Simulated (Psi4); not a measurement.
# SnH3Se (SMILES [SeH][SnH2]): UPBE0/def2-TZVP (core potential)

Aim: the vertical doublet–quartet gap of SnH3Se at UPBE0/def2-TZVP (core potential), from 2 runs. 

The calculation is run with Psi4 1.11.

1 further run of the same task is left out (set aside as unsound or not needed).

### Step 1. Starting point

The species is SnH3Se (5 atoms), meant as a doublet with charge 0. As SMILES, `[SeH][SnH2]`. The coordinates come from a PBE0-D4/def2-TZVP relaxation. This is one conformer, not always the lowest.

Bond lengths: Se1–Sn2 2.541 Å, Se1–H3 1.469 Å, Sn2–H4 1.727 Å, Sn2–H5 1.723 Å. Angles: Se1–Sn2–H4 107.7°, Se1–Sn2–H5 103.8°, Sn2–Se1–H3 92.1°, H4–Sn2–H5 109.5°.

### Step 2. Energy and forces at UPBE0/def2-TZVP (core potential)

Input file job.inp:

```
memory 1600 mb

molecule {
  0 2
  Se     1.009200    -0.943500     1.084400
  Sn     0.052500     0.454000    -0.809900
  H      0.054300    -2.031300     0.835000
  H     -1.669100     0.397200    -0.687400
  H      0.603000     2.050000    -0.463300
  symmetry c1
  no_reorient
  no_com
}

set globals {
  reference            uks
  puream               true
  e_convergence        1e-09
  d_convergence        1e-08
  scf_type             pk
  dft_radial_points    99
  dft_spherical_points 590
  maxiter              200
}

result, w = gradient("pbe0/def2-TZVP", return_wfn=True)
oeprop(w, "WIBERG_LOWDIN_INDICES", "LOWDIN_CHARGES", "MAYER_INDICES")
```

On the command line:

```
psi4 -n 1 job.inp job.out
```

job.out:

```text
[...]
    !!!  WARNING: ECP capability is in beta. Please check occupations closely.  !!!
[...]
  Running in c1 symmetry.
[...]
  Nuclear repulsion =  196.366997372113474
[...]
  Multiplicity = 2
[...]
  Nalpha       = 30
  Nbeta        = 29
[...]
    Number of basis functions: 116
[...]
 WARNING: Atomic UHF is not converging! Try casting from a smaller basis or call Rob at CCMST.
   -------------------------
[...]
   @UKS iter   1: -2616.49393585543476   -2.75613e+00   1.86801e-02 DIIS/ADIIS
[...]
   @UKS iter  14: -2617.36217298873908   -5.00222e-12   9.82222e-09 DIIS
[...]
   @S^2 Observed:                7.535636599E-01
[...]
    Orbital Energies [Eh]
    ---------------------
    Alpha Occupied:
       1A   -454.281199     2A    -58.226722     3A    -52.237376
       4A    -52.236827     5A    -52.235098     6A     -7.895533
       7A     -5.821278     8A     -5.818993     9A     -5.813202
      10A     -5.155715    11A     -3.490237    12A     -3.486984
      13A     -3.484646    14A     -2.147021    15A     -2.146206
      16A     -2.141301    17A     -2.139373    18A     -2.138452
      19A     -1.054969    20A     -1.052494    21A     -1.052159
      22A     -1.049590    23A     -1.047863    24A     -0.717787
      25A     -0.518693    26A     -0.402965    27A     -0.345962
      28A     -0.323667    29A     -0.278032    30A     -0.221767
    Alpha Virtual:
[...]
  @UKS Final Energy: -2617.36217298873908
   => Energetics <=
    Nuclear Repulsion Energy =            196.3669973721134738
    One-Electron Energy =               -4113.8972189519718086
    Two-Electron Energy =                1380.3002921876857272
    DFT Exchange-Correlation Energy =     -80.1322435965666102
    Empirical Dispersion Energy =           0.0000000000000000
    VV10 Nonlocal Energy =                  0.0000000000000000
    Total Energy =                      -2617.3621729887390757
[...]
 Multipole Moments:
 ------------------------------------------------------------------------------------
     Multipole            Electronic (a.u.)      Nuclear  (a.u.)        Total (a.u.)
 ------------------------------------------------------------------------------------
 L = 1.  Multiply by 2.5417464519 to convert [e a0] to [Debye]
 Dipole X            :        -65.3493284           65.1124034           -0.2369250
 Dipole Y            :         40.9530505          -40.9600027           -0.0069523
 Dipole Z            :        -35.7984389           35.4060977           -0.3923413
 Magnitude           :                                                    0.4583813
[...]
  -Total Gradient:
     Atom            X                  Y                   Z
    ------   -----------------  -----------------  -----------------
       1       -0.000073961777     0.000134262095    -0.000060672351
       2        0.000025457435    -0.000073912636    -0.000030418888
       3       -0.000013538528     0.000032115509    -0.000040451743
       4        0.000099296794     0.000000626000     0.000078898836
       5       -0.000036443859    -0.000086729498     0.000052503820
[...]
```

Run time: 35 s. Hardware: 1 thread of Intel Xeon 6975P-C (Granite Rapids), shared host; peak memory 0.72 GiB.

### Step 3. The quartet, same level

Input file h3sesn.xyz:

```xyz
5
H3SeSn
Se     1.009200    -0.943500     1.084400
Sn     0.052500     0.454000    -0.809900
H      0.054300    -2.031300     0.835000
H     -1.669100     0.397200    -0.687400
H      0.603000     2.050000    -0.463300
```

Input file calc.py:

```python
import psi4

psi4.set_memory('1600 MB')
psi4.set_num_threads(1)
psi4.core.set_output_file('psi4.out', False)

with open('h3sesn.xyz') as f:
    atoms = ''.join(f.readlines()[2:])
mol = psi4.geometry('0 4\n' + atoms + 'symmetry c1\nno_reorient\nno_com')

options = {'reference': 'uks', 'puream': True, 'e_convergence': 1e-09, 'd_convergence': 1e-08, 'scf_type': 'pk', 'dft_radial_points': 99, 'dft_spherical_points': 590, 'maxiter': 200}
psi4.set_options(options)

result, w = psi4.gradient('pbe0/def2-TZVP', molecule=mol, return_wfn=True)
print('gradient / Eh bohr^-1')
print(result.np.round(6))
print(f'energy = {w.energy():.10f} Eh')
for k, v in sorted(psi4.core.scalar_variables().items()):
    print(f'{k:45s} {v:18.10f}')
```

On the command line:

```
python calc.py
```

psi4.out, cut to the lines that bear on the results:

```text
[...]
    !!!  WARNING: ECP capability is in beta. Please check occupations closely.  !!!
[...]
  Running in c1 symmetry.
[...]
  Nuclear repulsion =  196.366997372113474
[...]
  Multiplicity = 4
[...]
  Nalpha       = 31
  Nbeta        = 28
[...]
    Number of basis functions: 116
[...]
 WARNING: Atomic UHF is not converging! Try casting from a smaller basis or call Rob at CCMST.
   -------------------------
[...]
   @UKS iter   1: -2616.35592785373865   -2.61812e+00   1.82072e-02 ADIIS/DIIS
[...]
   @UKS iter  22: -2617.18427740446441   -1.31877e-11   5.51258e-09 DIIS
[...]
   @S^2 Observed:                3.757067142E+00
[...]
  @UKS Final Energy: -2617.18427740446441
   => Energetics <=
    Nuclear Repulsion Energy =            196.3669973721134738
    One-Electron Energy =               -4111.8247465561662466
    Two-Electron Energy =                1378.3953335507344491
    DFT Exchange-Correlation Energy =     -80.1218617711459586
    Empirical Dispersion Energy =           0.0000000000000000
    VV10 Nonlocal Energy =                  0.0000000000000000
    Total Energy =                      -2617.1842774044644102
[...]
 Multipole Moments:
 ------------------------------------------------------------------------------------
     Multipole            Electronic (a.u.)      Nuclear  (a.u.)        Total (a.u.)
 ------------------------------------------------------------------------------------
 L = 1.  Multiply by 2.5417464519 to convert [e a0] to [Debye]
 Dipole X            :        -64.6398379           65.1124034            0.4725655
 Dipole Y            :         39.9080757          -40.9600027           -1.0519271
 Dipole Z            :        -34.5951773           35.4060977            0.8109203
 Magnitude           :                                                    1.4097732
[...]
  -Total Gradient:
     Atom            X                  Y                   Z
    ------   -----------------  -----------------  -----------------
       1       -0.037761401177     0.052699837541    -0.068873000469
       2        0.039250827643    -0.051713973070     0.057901654354
       3       -0.001182443096    -0.000891101025     0.001349791703
       4        0.000936353899    -0.001458261868     0.005810992571
       5       -0.001242342774     0.001369741096     0.003810810151
[...]
```

On the terminal:

```text
gradient / Eh bohr^-1
[[-0.037761  0.0527   -0.068873]
 [ 0.039251 -0.051714  0.057902]
 [-0.001182 -0.000891  0.00135 ]
 [ 0.000936 -0.001458  0.005811]
 [-0.001242  0.00137   0.003811]]
energy = -2617.1842774045 Eh
CURRENT ENERGY                                  -2617.1842774045
CURRENT REFERENCE ENERGY                        -2617.1842774045
DD SOLVATION ENERGY                                 0.0000000000
DFT FUNCTIONAL TOTAL ENERGY                     -2617.1842774045
DFT TOTAL ENERGY                                -2617.1842774045
DFT VV10 ENERGY                                     0.0000000000
DFT XC ENERGY                                     -80.1218617711
GRID ELECTRONS ALPHA                               30.9999997865
GRID ELECTRONS BETA                                27.9999999043
GRID ELECTRONS TOTAL                               58.9999996907
NUCLEAR REPULSION ENERGY                          196.3669973721
ONE-ELECTRON ENERGY                             -4111.8247465562
PCM POLARIZATION ENERGY                             0.0000000000
PE ENERGY                                           0.0000000000
SCF ITERATION ENERGY                            -2617.1842774045
SCF ITERATIONS                                     22.0000000000
SCF TOTAL ENERGY                                -2617.1842774045
TWO-ELECTRON ENERGY                              1378.3953335507
XC GRID RADIAL POINTS                              99.0000000000
XC GRID SPHERICAL POINTS                          590.0000000000
XC GRID TOTAL POINTS                           278808.0000000000
```

Run time: 47 s. Hardware: 1 thread of Intel Xeon 6975P-C (Granite Rapids), shared host; peak memory 0.72 GiB.

### Step 4. Summary of results

At UPBE0/def2-TZVP (core potential):

| quantity | value |
| --- | --- |
| doublet: total energy | -2617.36217 Eh |
| doublet: dipole moment | 1.17 D |
| doublet: HOMO energy (highest over α and β) | -6.03 eV |
| doublet: LUMO energy (lowest over α and β) | -3.34 eV |
| doublet: ⟨S²⟩ | 0.754 |
| doublet: largest force on an atom | 0.008 eV/Å |
| quartet: total energy | -2617.18428 Eh |
| quartet: dipole moment | 3.58 D |
| quartet: HOMO energy (highest over α and β) | -2.67 eV |
| quartet: ⟨S²⟩ | 3.757 |
| quartet: largest force on an atom | 4.864 eV/Å |
| vertical energy of the quartet above the doublet | 4.841 eV |

What this shows: At this shape the quartet lies 4.84 eV (467 kJ/mol) above the doublet.
